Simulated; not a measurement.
# Cl- + FH (HClF−): an exchange reaction of three atoms

A grid of calculations on Cl- + FH (the system Cl + FH), charge −1, to see where the energy is lowest and how it rises around there.

Computed with an electronic-structure code. Level: RKS PBE0-D4/aug-cc-pVTZ.

## Step 1: The part Cl− alone

input.yaml reads:

```yaml
crystal:
  periodic: [false, false, false]
  atoms:
    - { symbol: Cl, position_ang: [0.0, 0.0, 0.0] }
total_charge: -1
basis:
  gaussian: { orbitals: aug-cc-pVTZ }
hamiltonian:
  xc: pbe0
```

Command:

```console
$ dft run input.yaml --threads 1 --pin off --max-ram 2560MiB --backend cpu --events-out ev --progress --plain --runs-dir out
```

Output:

```text
Warning: RAYON_NUM_THREADS=1 ignored (pool sized by the plan → 1); use --threads N
Engine: dft, x86_64-unknown-linux-gnu
Functional definition: PBE0
  parameter a = 0.25
  parameter kappa = 0.804
  parameter beta = 0.06672455060314922
  exchange = (1 - a)*pbe_x(kappa = kappa, mu = beta*pi^2/3) + a*exact_x
  correlation = pbe_c(beta = beta)
376 factors; their error is unknown
mean field evaluation 1: about -12518.4826 eV, gradient 3.1e1 eV
mean field evaluation 2: about -12518.4041 eV, gradient 3.4e1 eV
mean field evaluation 4: about -12520.9499 eV, gradient 2.4e-1 eV
mean field evaluation 8: about -12520.9679 eV, gradient 9.0e-5 eV
mean field -12520.96790319 eV, -460.1370834255 hartree, gradient 8.7e-6 eV, S^2 0.000000; 0 other end points of the search recorded, 0 dependent functions left out
reference -12520.96792186 eV, -460.1370841114 hartree; 9, 9 occupied and 41, 41 virtual orbitals, 376 factors
Total energy: -12520.96792186 eV, -460.1370841114 hartree
```

Run time: 0.22 s. Hardware: 1 thread of Intel Xeon 6975P-C (Granite Rapids), shared host; peak memory 0.1 GiB.

## Step 2: The part HF alone

input.yaml reads:

```yaml
crystal:
  periodic: [false, false, false]
  atoms:
    - { symbol: F, position_ang: [0.0, 0.0, 0.0] }
    - { symbol: H, position_ang: [0.91, 0.0, 0.0] }
basis:
  gaussian: { orbitals: aug-cc-pVTZ }
hamiltonian:
  xc: pbe0
  dispersion: d4
output:
  forces: true
relax:
  f_tol: 0.003
  max_steps: 120
```

Command:

```console
$ dft run input.yaml --threads 1 --pin off --max-ram 2560MiB --backend cpu --events-out ev --progress --plain --runs-dir out
```

Output, shortened:

```text
Warning: RAYON_NUM_THREADS=1 ignored (pool sized by the plan → 1); use --threads N
[...]
Functional definition: PBE0
[...]
275 factors; their error is unknown
[...]
mean field -2731.77398932 eV, -100.3908424445 hartree, gradient 7.7e-5 eV, S^2 0.000000; 0 other end points of the search recorded, 0 dependent functions left out
[...]
reference -2731.77401319 eV, -100.3908433219 hartree; 5, 5 occupied and 64, 64 virtual orbitals, 275 factors
relax step   1: F+E_penalty+E_count = -2731.77549931 eV  Δ(F+E_penalty+E_count) = +0.000e0 eV  max|allowed force component| = 6.075e-1 eV/Å  Δτ_max = 0.0000 Å  (22 SCF iters, accepted)
[...]
relax step   2: F+E_penalty+E_count = -2731.77830407 eV  Δ(F+E_penalty+E_count) = -2.805e-3 eV  max|allowed force component| = 1.142e-1 eV/Å  Δτ_max = 0.0039 Å  (26 SCF iters, accepted)
[...]
relax step   3: F+E_penalty+E_count = -2731.77841086 eV  Δ(F+E_penalty+E_count) = -1.068e-4 eV  max|allowed force component| = 2.781e-3 eV/Å  Δτ_max = 0.0009 Å  (26 SCF iters, accepted)
275 factors; their error is unknown
[...]
mean field -2731.77689770 eV, -100.3909493255 hartree, gradient 2.1e-5 eV, S^2 0.000000; 1 other end points of the search recorded, 0 dependent functions left out
[...]
reference -2731.77692156 eV, -100.3909502025 hartree; 5, 5 occupied and 64, 64 virtual orbitals, 275 factors
Total energy: -2731.77843472 eV, -100.3910058101 hartree
Atom 0 at    -0.004826    -0.000000    -0.000000 Å, force    -0.002781    -0.000000    -0.000000 eV/Å
Atom 1 at     0.914826     0.000000     0.000000 Å, force     0.002781     0.000000     0.000000 eV/Å
Dipole moment:     0.376396    -0.000000    -0.000000 e Å
```

Run time: 1.1 s. Hardware: 1 thread of Intel Xeon 6975P-C (Granite Rapids), shared host; peak memory 0.12 GiB.

The steps of the relaxation:

| step | energy from step 1 (eV) | largest force component (eV/Å) |
| --- | --- | --- |
| 1 | 0.0000 | 0.6075 |
| 2 | -0.0028 | 0.1142 |
| 3 | -0.0029 | 0.0028 |

The bond:

| bond | before (Å) | after (Å) | change (Å) |
| --- | --- | --- | --- |
| F1–H2 | 0.910 | 0.920 | +0.010 |

## Step 3: The grid

- distance Cl1–F2: 17 values from 1.296 to 3.296 Å
- distance F2–H3: 17 values from 0.728 to 2.728 Å

Nothing else is relaxed (the angle Cl1–F2–H3 is fixed at 180 degrees). Energies count from Cl with charge -1 far from the relaxed FH (each part in its own basis). Points are written as (first, second).

Of the runs on the grid, 3 are shown in the steps below; the others differ only in the two coordinates.

## Step 4: Grid point (1.626 Å, 1.411 Å)

input.yaml reads:

```yaml
crystal:
  periodic: [false, false, false]
  atoms:
    - { symbol: Cl, position_ang: [-1.626, 0.0, 0.0] }
    - { symbol: F, position_ang: [0.0, 0.0, 0.0] }
    - { symbol: H, position_ang: [1.411, 0.0, 0.0] }
total_charge: -1
basis:
  gaussian: { orbitals: aug-cc-pVTZ }
hamiltonian:
  xc: pbe0
  dispersion: d4
output:
  forces: true
```

Command:

```console
$ dft run input.yaml --threads 1 --pin off --max-ram 2560MiB --backend cpu --events-out ev --progress --plain --runs-dir out
```

Output, shortened:

```text
Warning: RAYON_NUM_THREADS=1 ignored (pool sized by the plan → 1); use --threads N
[...]
Functional definition: PBE0
[...]
651 factors; their error is unknown
[...]
mean field -15247.22074410 eV, -560.3250274081 hartree, gradient 3.8e-5 eV, S^2 0.000000; 0 other end points of the search recorded, 0 dependent functions left out
[...]
reference -15247.22077120 eV, -560.3250284042 hartree; 14, 14 occupied and 105, 105 virtual orbitals, 651 factors
Total energy: -15247.25160487 eV, -560.3261615207 hartree
Atom 0 at    -1.626000     0.000000     0.000000 Å, force    -8.938111    -0.000000    -0.000000 eV/Å
Atom 1 at     0.000000     0.000000     0.000000 Å, force     8.746704     0.000000     0.000000 eV/Å
Atom 2 at     1.411000     0.000000     0.000000 Å, force     0.191407    -0.000000    -0.000000 eV/Å
Dipole moment:    -0.809627    -0.000000     0.000000 e Å
```

It took 1.3 s on 1 thread of Intel Xeon 6975P-C (Granite Rapids), shared host; peak memory 0.19 GiB.

Energy on the map's scale: 127 kcal/mol.

## Step 5: The run at (2.525 Å, 0.862 Å)

input.yaml reads:

```yaml
crystal:
  periodic: [false, false, false]
  atoms:
    - { symbol: Cl, position_ang: [-2.525, 0.0, 0.0] }
    - { symbol: F, position_ang: [0.0, 0.0, 0.0] }
    - { symbol: H, position_ang: [0.862, 0.0, 0.0] }
total_charge: -1
basis:
  gaussian: { orbitals: aug-cc-pVTZ }
hamiltonian:
  xc: pbe0
  dispersion: d4
output:
  forces: true
```

Command:

```console
$ dft run input.yaml --threads 1 --pin off --max-ram 2560MiB --backend cpu --events-out ev --progress --plain --runs-dir out
```

Output, shortened:

```text
Warning: RAYON_NUM_THREADS=1 ignored (pool sized by the plan → 1); use --threads N
[...]
Functional definition: PBE0
[...]
651 factors; their error is unknown
[...]
mean field -15251.94029721 eV, -560.4984677860 hartree, gradient 1.4e-5 eV, S^2 0.000000; 0 other end points of the search recorded, 0 dependent functions left out
[...]
reference -15251.94033135 eV, -560.4984690406 hartree; 14, 14 occupied and 105, 105 virtual orbitals, 651 factors
Total energy: -15251.95933696 eV, -560.4991674840 hartree
Atom 0 at    -2.525000     0.000000     0.000000 Å, force    -1.295423    -0.000000     0.000000 eV/Å
Atom 1 at     0.000000     0.000000     0.000000 Å, force    -3.254869     0.000000    -0.000000 eV/Å
Atom 2 at     0.862000     0.000000     0.000000 Å, force     4.550293    -0.000000     0.000000 eV/Å
Dipole moment:     1.289513     0.000000     0.000000 e Å
```

It took 1.1 s on 1 thread of Intel Xeon 6975P-C (Granite Rapids), shared host; peak memory 0.19 GiB.

Energy on the map's scale: 18 kcal/mol.

## Step 6: The run at (3.296 Å, 0.955 Å)

input.yaml reads:

```yaml
crystal:
  periodic: [false, false, false]
  atoms:
    - { symbol: Cl, position_ang: [-3.296, 0.0, 0.0] }
    - { symbol: F, position_ang: [0.0, 0.0, 0.0] }
    - { symbol: H, position_ang: [0.955, 0.0, 0.0] }
total_charge: -1
basis:
  gaussian: { orbitals: aug-cc-pVTZ }
hamiltonian:
  xc: pbe0
  dispersion: d4
output:
  forces: true
```

Command:

```console
$ dft run input.yaml --threads 1 --pin off --max-ram 2560MiB --backend cpu --events-out ev --progress --plain --runs-dir out
```

Output, shortened:

```text
Warning: RAYON_NUM_THREADS=1 ignored (pool sized by the plan → 1); use --threads N
[...]
Functional definition: PBE0
[...]
651 factors; their error is unknown
[...]
mean field -15252.41796971 eV, -560.5160219268 hartree, gradient 7.2e-6 eV, S^2 0.000000; 0 other end points of the search recorded, 0 dependent functions left out
[...]
reference -15252.41800356 eV, -560.5160231706 hartree; 14, 14 occupied and 105, 105 virtual orbitals, 651 factors
Total energy: -15252.43173996 eV, -560.5165279741 hartree
Atom 0 at    -3.296000     0.000000     0.000000 Å, force    -0.156274    -0.000000    -0.000000 eV/Å
Atom 1 at     0.000000     0.000000     0.000000 Å, force     2.105169    -0.000000     0.000000 eV/Å
Atom 2 at     0.955000     0.000000     0.000000 Å, force    -1.948894     0.000000    -0.000000 eV/Å
Dipole moment:     1.592362    -0.000000     0.000000 e Å
```

It took 1.4 s on 1 thread of Intel Xeon 6975P-C (Granite Rapids), shared host; peak memory 0.19 GiB.

On the map this point reads 7 kcal/mol.

## Step 7: Energy over the grid

289 points were computed. Energies in kcal/mol, from Cl with charge -1 far from the relaxed FH (each part in its own basis); the table lists every other line.

| distance F2–H3 (Å) ↓, distance Cl1–F2 (Å) → | 1.296 | 1.430 | 1.626 | 1.855 | 2.108 | 2.382 | 2.672 | 2.977 | 3.296 |
| --- | --- | --- | --- | --- | --- | --- | --- | --- | --- |
| 2.728 | 216 | 161 | 134 | 127 | 130 | 137 | 144 | 149 | 153 |
| 2.409 | 217 | 161 | 132 | 123 | 124 | 130 | 136 | 140 | 144 |
| 2.104 | 220 | 163 | 129 | 117 | 115 | 119 | 124 | 128 | 130 |
| 1.814 | 227 | 167 | 127 | 109 | 102 | 103 | 106 | 109 | 111 |
| 1.540 | 241 | 175 | 126 | 98 | 85 | 82 | 82 | 83 | 84 |
| 1.287 | 265 | 191 | 128 | 86 | 64 | 54 | 51 | 50 | 50 |
| 1.058 | 297 | 213 | 133 | 76 | 43 | 28 | 21 | 18 | 16 |
| 0.862 | 338 | 248 | 155 | 85 | 44 | 24 | 15 | 11 | 9 |
| 0.728 | 400 | 308 | 210 | 133 | 87 | 64 | 55 | 50 | 48 |

On the same grid, largest force on an atom (eV/Å):

```
distance F2–H3 (Å) ↓, distance Cl1–F2 (Å) →  1.296  1.430  1.626  1.855  2.108  2.382  2.672  2.977  3.296
                                      2.728   26.2   11.1    3.1    0.6    1.0    1.1    0.9    0.9    1.0
                                      2.409   26.4   11.4    3.7    1.2    1.0    1.2    1.4    1.5    1.5
                                      2.104   26.8   12.1    4.5    2.1    1.6    1.9    2.1    2.3    2.3
                                      1.814   27.5   13.3    5.8    3.5    2.6    2.8    3.2    3.4    3.5
                                      1.540   29.0   15.4    7.6    5.4    4.4    4.2    4.6    4.9    5.1
                                      1.287   31.5   18.4   10.5    7.7    6.5    6.1    6.2    6.4    6.6
                                      1.058   34.4   22.0   14.0    9.0    6.9    5.8    5.4    5.4    5.4
                                      0.862   36.1   24.5   16.9    9.9    5.5    4.8    4.4    4.3    4.2
                                      0.728   36.1   30.0   28.6   26.6   25.4   24.8   24.6   24.5   24.5
```

## Step 8: What came out

```
                       quantity                                                                             value
                   lowest point                                                    (3.296 Å, 0.955 Å), 7 kcal/mol
         highest computed point                                 (1.296 Å, 0.728 Å), 392 kcal/mol above the lowest
largest force on an atom (eV/Å)  0.6 at (1.855 Å, 2.728 Å) to 36.2 at (1.296 Å, 0.782 Å); 2.1 at the lowest point
        time for the whole task                                                  7.2 min on 1 thread, shared host
```

In words: The lowest computed point is at (3.296 Å, 0.955 Å), 7 kcal/mol from Cl with charge -1 far from the relaxed FH (each part in its own basis). It lies at the edge of the scanned range, so the true minimum may lie outside. The highest computed point, (1.296 Å, 0.728 Å), lies 392 kcal/mol above the lowest. The reference is spin-restricted, so regions with a bond pulled apart lie too high.
